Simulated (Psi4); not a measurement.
# TlI (thallium iodide): FNO-CCSD(T)/def2-SVP (core potential, occ tolerance 1e-05, sweep point 5)

What is the energy change on altering one bond length of TlI (thallium iodide) at FNO-CCSD(T)/def2-SVP (core potential, occ tolerance 1e-05, sweep point 5)? 

The results are computed with Psi4 1.11.

### Step 1. The structure to begin with

The species is TlI (2 atoms), meant as a singlet with charge 0. SMILES: `[I][Tl]`. The shape comes from GFN2-xTB, which is rough for such elements, and wasn't checked as a minimum.

Bond lengths: I1–Tl2 2.824 Å.

### Step 2. A single-point energy at FNO-CCSD(T)/def2-SVP (core potential, occ tolerance 1e-05, sweep point 5)

Contents of input.inp:

```
memory 1600 MB

molecule {
  0 1
  I      0.00000000     0.00000000     0.00000000
  Tl     0.00000000     0.00000000     5.33669996
  units bohr
  symmetry c1
}

set reference rhf
set puream true
set scf_type pk
set num_frozen_docc 8
set occ_tolerance 1e-05

E = energy("fno-ccsd(t)/def2-SVP")
```

Started as:

```bash
$ psi4 -i input.inp -o input.out -n 1
```

input.out, cut to the lines that bear on the results:

```text
[...]
    !!!  WARNING: ECP capability is in beta. Please check occupations closely.  !!!
[...]
  Running in c1 symmetry.
[...]
  Nuclear repulsion =   98.375401265766499
[...]
  Multiplicity = 1
[...]
  Nalpha       = 23
  Nbeta        = 23
[...]
    Number of basis functions: 52
[...]
   @RHF iter   1:  -468.07925850498509   -4.49092e+00   9.35632e-03 ADIIS/DIIS
[...]
   @RHF iter  11:  -468.25399958925277   -2.04636e-12   3.83402e-09 DIIS
[...]
    Orbital Energies [Eh]
    ---------------------
    Doubly Occupied:
       1A     -7.684423     2A     -5.676622     3A     -5.535420
       4A     -5.531425     5A     -5.531425     6A     -3.503180
       7A     -3.503180     8A     -3.498734     9A     -2.229745
      10A     -2.227999    11A     -2.227999    12A     -2.224054
      13A     -2.224054    14A     -0.890165    15A     -0.878804
      16A     -0.878804    17A     -0.874213    18A     -0.874213
      19A     -0.824898    20A     -0.499663    21A     -0.339312
      22A     -0.339312    23A     -0.322106
[...]
  @RHF Final Energy:  -468.25399958925277
   => Energetics <=
    Nuclear Repulsion Energy =             98.3754012657664987
    One-Electron Energy =               -1016.6192993149570611
    Two-Electron Energy =                 449.9898984599377627
    Total Energy =                       -468.2539995892527713
[...]
 Multipole Moments:
 ------------------------------------------------------------------------------------
     Multipole            Electronic (a.u.)      Nuclear  (a.u.)        Total (a.u.)
 ------------------------------------------------------------------------------------
 L = 1.  Multiply by 2.5417464519 to convert [e a0] to [Debye]
 Dipole X            :          0.0000001            0.0000000            0.0000001
 Dipole Y            :          0.0000000            0.0000000            0.0000000
 Dipole Z            :         41.4517775          -39.5472645            1.9045131
 Magnitude           :                                                    1.9045131
[...]
      * MP2 total energy:                   -468.435115656096
[...]
      * MP2 total energy:                   -468.435115656096
[...]
      * MP3 total energy:                   -468.448849864759
[...]
      * CCSD total energy:                  -468.452457484257
[...]
      * CCSD(T) total energy                -468.458117489761
[...]
```

Wall time 8.4 s (1 thread of Intel Xeon Platinum 8488C (Sapphire Rapids), shared host); peak memory 0.23 GiB.

### Step 3. The distorted shape, same level

Contents of itl.dat:

```
memory 1.6 GB

molecule m {
  0 1
  I      0.00000000     0.00000000    -2.66836888
  Tl     0.00000000     0.00000000     5.33669996
  units au
  symmetry c1
}

set basis def2-SVP
set puream true
set scf_type pk
set num_frozen_docc 8
set occ_tolerance 1e-05

energy('fno-ccsd(t)')
print_variables()
```

Started as:

```bash
$ psi4 -i itl.dat -o itl.out -n 1
```

itl.out, cut to the lines that bear on the results:

```text
[...]
    !!!  WARNING: ECP capability is in beta. Please check occupations closely.  !!!
[...]
  Running in c1 symmetry.
[...]
  Nuclear repulsion =   65.583446000696725
[...]
  Multiplicity = 1
[...]
  Nalpha       = 23
  Nbeta        = 23
[...]
    Number of basis functions: 52
[...]
   @RHF iter   1:  -468.02672092212066   -4.77079e+00   9.42841e-03 ADIIS/DIIS
[...]
   @RHF iter  11:  -468.20114465805625   -1.87583e-11   6.89377e-09 DIIS
[...]
    Orbital Energies [Eh]
    ---------------------
    Doubly Occupied:
       1A     -7.604063     2A     -5.752874     3A     -5.454745
       4A     -5.451100     5A     -5.451100     6A     -3.578795
       7A     -3.578795     8A     -3.576309     9A     -2.148411
      10A     -2.147137    11A     -2.147137    12A     -2.143358
      13A     -2.143358    14A     -0.953334    15A     -0.953334
      16A     -0.950330    17A     -0.950330    18A     -0.949341
      19A     -0.743952    20A     -0.537105    21A     -0.261607
      22A     -0.260401    23A     -0.260401
[...]
  @RHF Final Energy:  -468.20114465805625
   => Energetics <=
    Nuclear Repulsion Energy =             65.5834460006967248
    One-Electron Energy =                -951.5745432588739732
    Two-Electron Energy =                 417.7899526001209551
    Total Energy =                       -468.2011446580562506
[...]
 Multipole Moments:
 ------------------------------------------------------------------------------------
     Multipole            Electronic (a.u.)      Nuclear  (a.u.)        Total (a.u.)
 ------------------------------------------------------------------------------------
 L = 1.  Multiply by 2.5417464519 to convert [e a0] to [Debye]
 Dipole X            :          0.0000000            0.0000000            0.0000000
 Dipole Y            :         -0.0000000            0.0000000           -0.0000000
 Dipole Z            :         65.1696014          -59.3210368            5.8485646
 Magnitude           :                                                    5.8485646
[...]
      * MP2 total energy:                   -468.370145750154
[...]
      * MP2 total energy:                   -468.370145750154
[...]
      * MP3 total energy:                   -468.385592905091
[...]
      * CCSD total energy:                  -468.390738446744
[...]
      * CCSD(T) total energy                -468.395604488986
[...]
```

Wall time 8.4 s (1 thread of Intel Xeon Platinum 8488C (Sapphire Rapids), shared host); peak memory 0.23 GiB.

### Step 4. What came out

Level: FNO-CCSD(T)/def2-SVP (core potential, occ tolerance 1e-05, sweep point 5), 8 core orbitals frozen.

| quantity | value |
| --- | --- |
| first shape: total energy | -468.45812 Eh |
| first shape: HOMO energy (Hartree–Fock orbitals) | -8.76 eV |
| first shape: LUMO energy (Hartree–Fock orbitals) | 1.10 eV |
| first shape: HOMO–LUMO gap (Hartree–Fock orbitals) | 9.86 eV |
| first shape: correlation energy (8 core orbitals frozen) | -204.1 mEh |
| first shape: (T) correction | -5.66 mEh |
| first shape: T1 diagnostic | 0.010 |
| distorted shape: total energy | -468.39560 Eh |
| distorted shape: HOMO energy (Hartree–Fock orbitals) | -7.09 eV |
| distorted shape: LUMO energy (Hartree–Fock orbitals) | -0.43 eV |
| distorted shape: HOMO–LUMO gap (Hartree–Fock orbitals) | 6.65 eV |
| distorted shape: correlation energy (8 core orbitals frozen) | -194.5 mEh |
| distorted shape: (T) correction | -4.87 mEh |
| distorted shape: T1 diagnostic | 0.017 |
| energy change with the I1–Tl2 bond stretched from 2.824 to 4.236 Å | 1.701 eV |

**Reading.** One bond (distorted shape) is far stretched, which a spin-restricted single reference describes badly; perturbation theory on it can break down and give far too much correlation. With the I1–Tl2 bond stretched from 2.824 to 4.236 Å the energy rises by 1.70 eV (39 kcal/mol). The first shape isn't relaxed at this level, so the change isn't measured from a minimum. The triples (first shape) make up 2.8 % of the correlation energy. The triples (distorted shape) make up 2.5 % of the correlation energy.
